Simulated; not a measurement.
# BiB2: a trial structure relaxed, part 2 of 4

Aim: relax a trial structure of BiB2 and see where it ends.

DFT PBE+D3(BJ), scalar-relativistic, plane waves, PAW. The steps go on from the part before.

**4. Coarse relaxation, continued**

The last step of the unfinished run is taken as the new start.

Input file input.yaml:

```yaml
crystal:
  lattice:
    - [3.4497536006, 0.0, 0.0]
    - [-1.7248768003, 2.9875742549, 0.0]
    - [0.0, 0.0, 32.77765884]
  atoms:
    - { symbol: B, position: [0.3333333333, 0.6666666667, 0.2001828897] }
    - { symbol: B, position: [0.6666666667, 0.3333333333, 0.2001828897] }
    - { symbol: B, position: [0.3333333333, 0.6666666667, 0.3794802306] }
    - { symbol: B, position: [0.6666666667, 0.3333333333, 0.3794802306] }
    - { symbol: Bi, position: [1.0, 0.0, 0.248227944] }
    - { symbol: Bi, position: [0.0, 0.0, 0.3314351763] }
  periodic: [true, true, false]
basis:
  ecutwfc: 420
kpoints:
  mp_grid: { grid: [6, 6, 1] }
hamiltonian:
  xc: pbe
  dispersion: d3bj
scf:
  occupations: { method: gaussian, width: 0.1 }
  lower_state_search: "off"
output:
  forces: true
  stress: true
  eigenvalues: true
relax:
  adjacent_minimum: "off"
  f_tol: 0.04
  max_steps: 70
  cell: { stress_2d_tol: 0.16 }
```

The run is started by

```console
> dft run input.yaml --threads 1 --pin off --max-ram 2048MiB --backend cpu --events-out ev --progress --plain --runs-dir out
```

Standard output:

```text
Warning: crystal.periodic: the lattice vector that does not repeat stood 0.000° off the slab's normal, 32.778 Å along it as the deck builds it. The run solves the slab on a vector along the normal, 35.554 Å long, with every atom where it was (on the deck's vector they left 26.90 Å outside them, and the widest stretch free of ions among them is 2.73 Å). A fractional position that the run reports is one of the run's cell, which starts as this one, and not of the deck's: it goes into a deck with that cell's vectors. The slab on that cell runs as it stands in a deck that lists each atom with its symbol and moment, types crystal.periodic and leaves out crystal.checkpoint, crystal.saddle_side, crystal.structure_sha256, crystal.space_group, crystal.setting, crystal.reduce_to_primitive, crystal.supercell, crystal.defects and each atom's wyckoff. Where those keys changed the vectors of the plane, lay the indices of each lattice_plane and lattice_line anew on these rows. Along the normal they count this vector already. An outside_sphere can name other atoms there (type this run's as sites). In the order of the run's atom list the slab is: crystal.lattice: [[3.4497536006, 0.0, 0.0], [-1.7248768003, 2.9875742549, 0.0], [0.0, -0.0, 35.55389414187876]]; position: [0.3333333332999999, 0.6666666667, 0.18455155539384813]; position: [0.6666666667, 0.3333333333, 0.18455155539384813]; position: [0.3333333332999999, 0.6666666667, 0.3498484156333275]; position: [0.6666666667, 0.3333333333, 0.3498484156333275]; position: [1.0, 0.0, 0.22884499882118062]; position: [0.0, 0.0, 0.30555497220599503];
Warning: RAYON_NUM_THREADS=1 ignored (pool sized by the plan → 1); use --threads N
crystal.periodic: the lattice vector that does not repeat stood 0.000° off the slab's normal, 32.778 Å along it as the deck builds it. The run solves the slab on a vector along the normal, 35.554 Å long, with every atom where it was (on the deck's vector they left 26.90 Å outside them, and the widest stretch free of ions among them is 2.73 Å). A fractional position that the run reports is one of the run's cell, which starts as this one, and not of the deck's: it goes into a deck with that cell's vectors. The slab on that cell runs as it stands in a deck that lists each atom with its symbol and moment, types crystal.periodic and leaves out crystal.checkpoint, crystal.saddle_side, crystal.structure_sha256, crystal.space_group, crystal.setting, crystal.reduce_to_primitive, crystal.supercell, crystal.defects and each atom's wyckoff. Where those keys changed the vectors of the plane, lay the indices of each lattice_plane and lattice_line anew on these rows. Along the normal they count this vector already. An outside_sphere can name other atoms there (type this run's as sites). In the order of the run's atom list the slab is: crystal.lattice: [[3.4497536006, 0.0, 0.0], [-1.7248768003, 2.9875742549, 0.0], [0.0, -0.0, 35.55389414187876]]; position: [0.3333333332999999, 0.6666666667, 0.18455155539384813]; position: [0.6666666667, 0.3333333333, 0.18455155539384813]; position: [0.3333333332999999, 0.6666666667, 0.3498484156333275]; position: [0.6666666667, 0.3333333333, 0.3498484156333275]; position: [1.0, 0.0, 0.22884499882118062]; position: [0.0, 0.0, 0.30555497220599503];
Engine: dft, x86_64-unknown-linux-gnu
Pseudopotentials: kind: paw
Pseudopotential: B, paw, valence charge 3, recommended cutoff 420 eV (normal), B.paw
Pseudopotential: Bi, paw, valence charge 15, recommended cutoff 420 eV (normal), Bi.paw
Functional definition: PBE
  parameter kappa = 0.804
  parameter beta = 0.06672455060314922
  exchange = pbe_x(kappa = kappa, mu = beta*pi^2/3)
  correlation = pbe_c(beta = beta)
Crystal: 6 atoms, lattice volume = 366.432 Å³
Basis set: ecut = 420 eV, 7103 PW (Γ), exchange–correlation on 48×48×480 points (8 copies of the dense FFT grid, shifted against one another)
Bands: 27, of which v1, the nominal top of the filled ones, is band 21 counted from 1 (20 counted from 0)
Symmetry: 24 space group operations
Space group: P6/mmm (ITA 191), of the structure as read, at distance tolerance 7.2e-5 Å
k-points: 7 of 36
Non-local potential: B, projectors of the file, l = 0: 2, l = 1: 2, l = 2: 1
Non-local potential: Bi, projectors of the file, l = 0: 2, l = 1: 2, l = 2: 2, l = 3: 2
PAW form: soft (Blöchl's): semilocal exchange-correlation on the pseudo side does not see the compensation charge
PAW one-centre angular grid: B, 110 points (default); XC on 64 Gauss nodes
PAW one-centre angular grid: Bi, 590 points (default); XC on 64 Gauss nodes
Initial density: superposition of atomic densities (neutral atoms: chi_scale 0, normalization atom), corrected by the library's trained network
Initial wavefunctions: pseudopotential atomic-orbital guess
Functional: x = pbe(κ = 0.804, μ = 0.2195149727645171), c = pbe(β = 0.06672455060314922)
SCF iter   1: F=—  HF=-25409.664227 eV  |F-HF|=—  |Δ(HF+E_count)|=         —  Δρ=3.83e-3  dr2=5.29e-1  ethr=1.77e-3  ⟨swp⟩=14.9  Hψ=1498  notcnv=0
preconditioner: auto → LDOS  [insulator: Δε(μ)=0.721 eV  Ē_g=8.478 eV  σ=0.100 eV  W_gap=0.84  n_scr=20 (ndim 8)  ℏωp=9.1 eV  f_vac=0.726  D(μ)=1.25/eV (n_scr^D=8)  ε∞_Penn≈2.2  β→1.0]
SCF iter   2: F=—  HF=-25409.639332 eV  |F-HF|=—  |Δ(HF+E_count)|=   2.49e-2  Δρ=3.67e-3  dr2=2.81e-1  ethr=1.26e-3  ⟨swp⟩=4.6  Hψ=483  notcnv=0  defer=9
SCF iter   3: F=—  HF=-25409.601084 eV  |F-HF|=—  |Δ(HF+E_count)|=   3.82e-2  Δρ=5.22e-4  dr2=3.23e-3  ethr=6.69e-4  ⟨swp⟩=3.7  Hψ=432  notcnv=0  defer=9
SCF iter   4: F=—  HF=-25409.600860 eV  |F-HF|=—  |Δ(HF+E_count)|=   2.24e-4  Δρ=1.55e-4  dr2=1.49e-4  ethr=7.68e-6  ⟨swp⟩=4.3  Hψ=525  notcnv=0  defer=9
SCF iter   5: F=—  HF=-25409.600872 eV  |F-HF|=—  |Δ(HF+E_count)|=   1.26e-5  Δρ=4.87e-5  dr2=1.25e-5  ethr=3.55e-7  ⟨swp⟩=3.9  Hψ=425  notcnv=0  defer=9
SCF iter   6: F=—  HF=-25409.600854 eV  |F-HF|=—  |Δ(HF+E_count)|=   1.82e-5  Δρ=2.11e-5  dr2=2.58e-6  ethr=2.97e-8  ⟨swp⟩=3.3  Hψ=482  notcnv=0  defer=9
SCF iter   7: F=—  HF=-25409.600854 eV  |F-HF|=—  |Δ(HF+E_count)|=   5.98e-8  Δρ=5.83e-6  dr2=2.87e-7  ethr=6.14e-9  ⟨swp⟩=2.7  Hψ=358  notcnv=0  defer=9
SCF iter   8: F=-25409.600854 eV  HF=-25409.600854 eV  |F-HF|=2.35e-8  |Δ(HF+E_count)|=   8.51e-8  Δρ=1.60e-6  dr2=1.16e-8  ethr=2.38e-10  ⟨swp⟩=20.3  Hψ=1467  notcnv=0
SCF 1 converged in 8 iterations: F = -25409.600854 eV  dr2 = 1.16e-8
relax step   1: F+E_penalty+E_count = -25409.60085430 eV  Δ(F+E_penalty+E_count) = +0.000e0 eV  max|allowed force component| = 1.640e0 eV/Å  Δτ_max = 0.0000 Å  P = -5.671 N/m  Ω = 366.432 Å³  fix = [c, alpha, beta]  reactions: c -0.000 N/m  (8 SCF iters, dr2 threshold 1.00e-7 eV, accepted)
Crystal: 6 atoms, lattice volume = 360.324 Å³
Basis set: ecut = 420 eV, 7055 PW (Γ), exchange–correlation on 48×48×480 points (8 copies of the dense FFT grid, shifted against one another)
Initial density: handed on by an earlier stage of this run
Initial wavefunctions: those handed on with the density
iter 1 solved again at ethr=1.59e-3 eV; its pass at ethr=3.10e-3 eV (dr2=6.66e-1 eV) is discarded
SCF iter   1: F=—  HF=-25410.921011 eV  |F-HF|=—  |Δ(HF+E_count)|=         —  Δρ=8.97e-3  dr2=6.70e-1  ethr=1.59e-3  ⟨swp⟩=1.6  Hψ=1661  notcnv=0
preconditioner: auto → LDOS  [insulator: Δε(μ)=0.153 eV  Ē_g=8.379 eV  σ=0.100 eV  W_gap=0.66  n_scr=20 (ndim 8)  ℏωp=9.2 eV  f_vac=0.710  D(μ)=2.65/eV (n_scr^D=12)  ε∞_Penn≈2.2  β→1.0]
SCF iter   2: F=—  HF=-25410.849189 eV  |F-HF|=—  |Δ(HF+E_count)|=   7.18e-2  Δρ=4.99e-3  dr2=2.50e-1  ethr=1.59e-3  ⟨swp⟩=3.3  Hψ=391  notcnv=0
SCF iter   3: F=—  HF=-25410.800400 eV  |F-HF|=—  |Δ(HF+E_count)|=   4.88e-2  Δρ=7.41e-4  dr2=8.89e-3  ethr=5.96e-4  ⟨swp⟩=2.6  Hψ=368  notcnv=0  defer=7
SCF iter   4: F=—  HF=-25410.799738 eV  |F-HF|=—  |Δ(HF+E_count)|=   6.62e-4  Δρ=2.35e-4  dr2=4.61e-4  ethr=2.12e-5  ⟨swp⟩=3.7  Hψ=393  notcnv=0  defer=7
SCF iter   5: F=—  HF=-25410.799635 eV  |F-HF|=—  |Δ(HF+E_count)|=   1.03e-4  Δρ=6.94e-5  dr2=2.28e-5  ethr=1.10e-6  ⟨swp⟩=3.0  Hψ=413  notcnv=0  defer=7
SCF iter   6: F=—  HF=-25410.799643 eV  |F-HF|=—  |Δ(HF+E_count)|=   8.10e-6  Δρ=1.87e-5  dr2=6.03e-7  ethr=5.42e-8  ⟨swp⟩=3.9  Hψ=457  notcnv=0  defer=7
iter 7 did not close the SCF: its close was put off until two iterations running show no level that it waits for move by more than its bar (scf_convergence_deferred on its scf_iter line)
SCF iter   7: F=-25410.799645 eV  HF=-25410.799644 eV  |F-HF|=2.44e-7  |Δ(HF+E_count)|=   1.41e-6  Δρ=3.96e-6  dr2=2.26e-8  ethr=1.43e-9  ⟨swp⟩=17.0  Hψ=1418  notcnv=0
iter 8 did not close the SCF: its close was put off until two iterations running show no level that it waits for move by more than its bar (scf_convergence_deferred on its scf_iter line)
SCF iter   8: F=-25410.799645 eV  HF=-25410.799645 eV  |F-HF|=2.48e-8  |Δ(HF+E_count)|=   2.27e-7  Δρ=8.66e-7  dr2=1.61e-9  ethr=5.39e-11  ⟨swp⟩=3.1  Hψ=599  notcnv=0
SCF iter   9: F=-25410.799645 eV  HF=-25410.799645 eV  |F-HF|=1.71e-10  |Δ(HF+E_count)|=   2.48e-8  Δρ=1.24e-7  dr2=1.46e-10  ethr=3.82e-12  ⟨swp⟩=3.0  Hψ=654  notcnv=0
SCF 2 converged in 9 iterations: F = -25410.799645 eV  dr2 = 1.46e-10
relax step   2: F+E_penalty+E_count = -25410.79964456 eV  Δ(F+E_penalty+E_count) = -1.199e0 eV  max|allowed force component| = 1.200e0 eV/Å  Δτ_max = 0.1957 Å  P = -8.859 N/m  Ω = 360.324 Å³  energy of the carried Pulay correction = +1.013e-3 eV  fix = [c, alpha, beta]  reactions: c -0.000 N/m  (9 SCF iters, dr2 threshold 6.00e-7 eV, accepted)
Crystal: 6 atoms, lattice volume = 337.813 Å³
Basis set: ecut = 420 eV, 6719 PW (Γ), exchange–correlation on 48×48×480 points (8 copies of the dense FFT grid, shifted against one another)
SCF iter   1: F=—  HF=-25412.204494 eV  |F-HF|=—  |Δ(HF+E_count)|=         —  Δρ=1.17e-2  dr2=1.49e0  ethr=3.10e-3  ⟨swp⟩=16.4  Hψ=1398  notcnv=0  defer=1
preconditioner: auto → LDOS  [insulator: Δε(μ)=0.343 eV  Ē_g=16.795 eV  σ=0.100 eV  W_gap=0.58  n_scr=20 (ndim 8)  ℏωp=13.1 eV  f_vac=0.699  D(μ)=3.68/eV (n_scr^D=14)  ε∞_Penn≈1.6  β→1.0]
SCF iter   2: F=—  HF=-25412.016286 eV  |F-HF|=—  |Δ(HF+E_count)|=   1.88e-1  Δρ=4.10e-3  dr2=1.94e-1  ethr=3.10e-3  ⟨swp⟩=2.9  Hψ=339  notcnv=0  defer=10
SCF iter   3: F=—  HF=-25411.995556 eV  |F-HF|=—  |Δ(HF+E_count)|=   2.07e-2  Δρ=2.12e-3  dr2=6.61e-2  ethr=4.63e-4  ⟨swp⟩=3.4  Hψ=396  notcnv=0  defer=10
SCF iter   4: F=—  HF=-25411.990425 eV  |F-HF|=—  |Δ(HF+E_count)|=   5.13e-3  Δρ=5.50e-4  dr2=8.42e-3  ethr=1.57e-4  ⟨swp⟩=2.9  Hψ=319  notcnv=0  defer=10
SCF iter   5: F=—  HF=-25411.989592 eV  |F-HF|=—  |Δ(HF+E_count)|=   8.32e-4  Δρ=2.94e-4  dr2=4.46e-4  ethr=2.01e-5  ⟨swp⟩=2.9  Hψ=340  notcnv=0  defer=10
SCF iter   6: F=—  HF=-25411.989568 eV  |F-HF|=—  |Δ(HF+E_count)|=   2.42e-5  Δρ=9.23e-5  dr2=6.52e-5  ethr=1.06e-6  ⟨swp⟩=3.4  Hψ=405  notcnv=0  defer=10
SCF iter   7: F=—  HF=-25411.989595 eV  |F-HF|=—  |Δ(HF+E_count)|=   2.74e-5  Δρ=2.64e-5  dr2=2.83e-6  ethr=1.55e-7  ⟨swp⟩=3.3  Hψ=413  notcnv=0  defer=10
SCF iter   8: F=-25411.989596 eV  HF=-25411.989596 eV  |F-HF|=4.87e-8  |Δ(HF+E_count)|=   2.31e-7  Δρ=6.54e-6  dr2=1.34e-7  ethr=1.43e-9  ⟨swp⟩=20.3  Hψ=1769  notcnv=0
SCF 3 converged in 8 iterations: F = -25411.989596 eV  dr2 = 1.34e-7
relax step   3: F+E_penalty+E_count = -25411.98959556 eV  Δ(F+E_penalty+E_count) = -1.190e0 eV  max|allowed force component| = 7.500e-1 eV/Å  Δτ_max = 0.1949 Å  P = -8.474 N/m  Ω = 337.813 Å³  energy of the carried Pulay correction = +4.899e-3 eV  fix = [c, alpha, beta]  reactions: c -0.000 N/m  (8 SCF iters, dr2 threshold 6.00e-7 eV, accepted)
Crystal: 6 atoms, lattice volume = 311.887 Å³
Basis set: ecut = 420 eV, 6131 PW (Γ), exchange–correlation on 48×48×480 points (8 copies of the dense FFT grid, shifted against one another)
SCF iter   1: F=—  HF=-25412.909583 eV  |F-HF|=—  |Δ(HF+E_count)|=         —  Δρ=1.45e-2  dr2=1.88e0  ethr=3.10e-3  ⟨swp⟩=15.7  Hψ=1437  notcnv=0  defer=1
preconditioner: auto → LDOS  [metal: Δε(μ)=0.020 eV  Ē_g=16.960 eV  σ=0.100 eV  W_gap=0.11  n_scr=22 (ndim 8)  ℏωp=13.6 eV  f_vac=0.689  D(μ)=6.20/eV (n_scr^D=20)  β→1.0]
SCF iter   2: F=—  HF=-25412.668961 eV  |F-HF|=—  |Δ(HF+E_count)|=   2.41e-1  Δρ=5.96e-3  dr2=4.40e-1  ethr=3.10e-3  ⟨swp⟩=2.6  Hψ=325  notcnv=0  defer=12
SCF iter   3: F=—  HF=-25412.664636 eV  |F-HF|=—  |Δ(HF+E_count)|=   4.32e-3  Δρ=2.80e-3  dr2=1.82e-1  ethr=1.05e-3  ⟨swp⟩=3.6  Hψ=355  notcnv=0  defer=12
SCF iter   4: F=—  HF=-25412.650051 eV  |F-HF|=—  |Δ(HF+E_count)|=   1.46e-2  Δρ=1.00e-3  dr2=3.76e-2  ethr=4.33e-4  ⟨swp⟩=2.3  Hψ=251  notcnv=0  defer=12
SCF iter   5: F=—  HF=-25412.647491 eV  |F-HF|=—  |Δ(HF+E_count)|=   2.56e-3  Δρ=4.78e-4  dr2=9.11e-4  ethr=8.96e-5  ⟨swp⟩=2.7  Hψ=265  notcnv=0  defer=12
SCF iter   6: F=—  HF=-25412.648214 eV  |F-HF|=—  |Δ(HF+E_count)|=   7.23e-4  Δρ=1.18e-4  dr2=1.18e-4  ethr=2.17e-6  ⟨swp⟩=3.9  Hψ=444  notcnv=0  defer=12
SCF iter   7: F=—  HF=-25412.648216 eV  |F-HF|=—  |Δ(HF+E_count)|=   2.18e-6  Δρ=3.84e-5  dr2=1.28e-5  ethr=2.82e-7  ⟨swp⟩=3.6  Hψ=400  notcnv=0  defer=12
SCF iter   8: F=—  HF=-25412.648220 eV  |F-HF|=—  |Δ(HF+E_count)|=   3.84e-6  Δρ=1.62e-5  dr2=9.86e-7  ethr=3.05e-8  ⟨swp⟩=3.1  Hψ=374  notcnv=0  defer=12
SCF iter   9: F=-25412.648220 eV  HF=-25412.648220 eV  |F-HF|=4.13e-8  |Δ(HF+E_count)|=   7.75e-8  Δρ=7.85e-6  dr2=2.96e-7  ethr=1.43e-9  ⟨swp⟩=21.6  Hψ=1674  notcnv=0
SCF 4 converged in 9 iterations: F = -25412.648220 eV  dr2 = 2.96e-7
relax step   4: F+E_penalty+E_count = -25412.64821980 eV  Δ(F+E_penalty+E_count) = -6.586e-1 eV  max|allowed force component| = 3.920e-1 eV/Å  Δτ_max = 0.1994 Å  P = +1.069 N/m  Ω = 311.887 Å³  energy of the carried Pulay correction = +9.694e-3 eV  fix = [c, alpha, beta]  reactions: c +0.000 N/m  (9 SCF iters, dr2 threshold 6.00e-7 eV, accepted)
Step failed. What follows is not a result of the run: it is the report of the last solve that finished, which converged after 9 SCF iterations.
Free energy (F): -25412.648220 eV
Harris-Foulkes:  -25412.648220 eV  (|F-HF|=4.13e-8)
Internal energy: -25412.618246 eV  (E = F + TS)
E sigma→0 (E₀):  -25412.633233 eV
Entropy (-TS):   -0.029974 eV (-4.996 meV/atom)
Fermi energy:    -5.278748 eV
--- Per-component energies (eV) ---
  E_band       = -814.681914
  E_kinetic    = 788.878846
  E_local      = -115431.516295  (includes V_loc(G=0)·N_el)
  E_nonlocal   = 1171.691241
  E_hartree    = 56838.680822
  E_xc         = -429.632556
  E_vxc        = -439.155347  (∫ρ·V_xc dr)
  E_paw        = -21640.226364  (= ΣΔE_a)
  E_vpaw       = -582.026778  (= ΣTr[D̂ρ^β])
  E_aug_tail   = -0.000797  (compensation charges beyond the density's cutoff)
  E_ewald      = 53291.079781
  E_disp       = -1.572925  (pairwise vdW)
  E_smearing   = -0.029974  (= −TS)
  E_closure    = -0.000000  (closes the sum)
  Σ components = -25412.648220   (vs F -25412.648220, Δ=0.00e0)
--- Forces (eV/Å), atoms counted from 1 ---
  atom   1  B      0.00000000    -0.00000000    -0.39202436
  atom   2  B     -0.00000000     0.00000000    -0.39202436
  atom   3  B      0.00000000    -0.00000000     0.39202436
  atom   4  B      0.00000000     0.00000000     0.39202436
  atom   5  Bi     0.00000000     0.00000000    -0.18846609
  atom   6  Bi    -0.00000000     0.00000000     0.18846609
  max |Σ_I F_I| component: 7.40e-17 eV/Å
--- 2D stress c σ (N/m, compression-positive) ---
        0.959938       0.000000       0.000000
       -0.000000       0.959938       0.000000
        0.000000       0.000000       0.000000
  P = ½ c Tr σ = 0.9599 N/m
--- Band table (eV; the first three rows and the last of 7) ---
  k-point 0: bands = ["-28.9430", "-28.8168", "-28.8168", "-28.8063", "-28.8063", "-28.7158", "-28.5946", "-28.5946", "-28.5172", "-28.5172", "-20.7640", "-19.9788", "-15.5781", "-14.3388", "-10.0072", "-7.9912", "-4.8458", "-4.8458", "-4.8457", "-4.8457", "-3.4199", "-0.6874", "-0.6167", "-0.6167", "-0.1439", "-0.0207", "-0.0207"]
  k-point 1: bands = ["-28.9093", "-28.8319", "-28.8162", "-28.7304", "-28.7209", "-28.6498", "-28.6447", "-28.6067", "-28.5649", "-28.5277", "-20.1953", "-19.4159", "-15.1041", "-13.9169", "-9.4838", "-7.4900", "-6.9259", "-6.8463", "-5.7473", "-5.7234", "-3.9152", "-2.6008", "-2.4585", "-0.7690", "-0.2107", "-0.0884", "0.0507"]
  k-point 2: bands = ["-28.9449", "-28.8971", "-28.7570", "-28.7183", "-28.6578", "-28.6307", "-28.5529", "-28.5514", "-28.5433", "-28.4943", "-18.5198", "-17.7436", "-13.8445", "-12.8230", "-10.6913", "-10.3511", "-8.3802", "-7.0285", "-7.0268", "-6.9313", "-6.8794", "-5.2622", "-2.9083", "-2.1065", "-1.5815", "-1.5390", "-0.8563"]
  k-point 6: bands = ["-28.7424", "-28.7424", "-28.7201", "-28.6652", "-28.6652", "-28.6635", "-28.6635", "-28.6334", "-28.6334", "-28.4486", "-15.9626", "-14.9130", "-12.4625", "-12.4625", "-12.3168", "-12.3168", "-10.1452", "-8.8768", "-8.5355", "-8.5355", "-7.5872", "-7.5872", "-4.1397", "-3.3062", "-3.3062", "-2.0647", "-2.0647"]
  the weakly bound empty levels are not read free of the cell's end (walk_step)
End of that report.
Error: this geometry's ions and any external_charges that add to its thickness leave 10.32 Å inside the cut of a slab, less than keeps its energies, forces and levels apart from the length of the vector that does not repeat. The run stands on 35.6 Å: of a walk, start a new run from the last geometry that it wrote, on the cell written with it and without its state (checkpoint.read): that run sets the vector longer where half of it is under 11.4 Å longer than that thickness; else type it 38.8 Å high, and each fraction along it times the written length over the new; of a band, list its images (neb.initial_path)
```

Wall time 10 s (1 thread of AMD EPYC 9R45 (Zen 5), shared host); peak memory 0.59 GiB.

The run ended with an error.

(Part 2 of 4 ends here.)
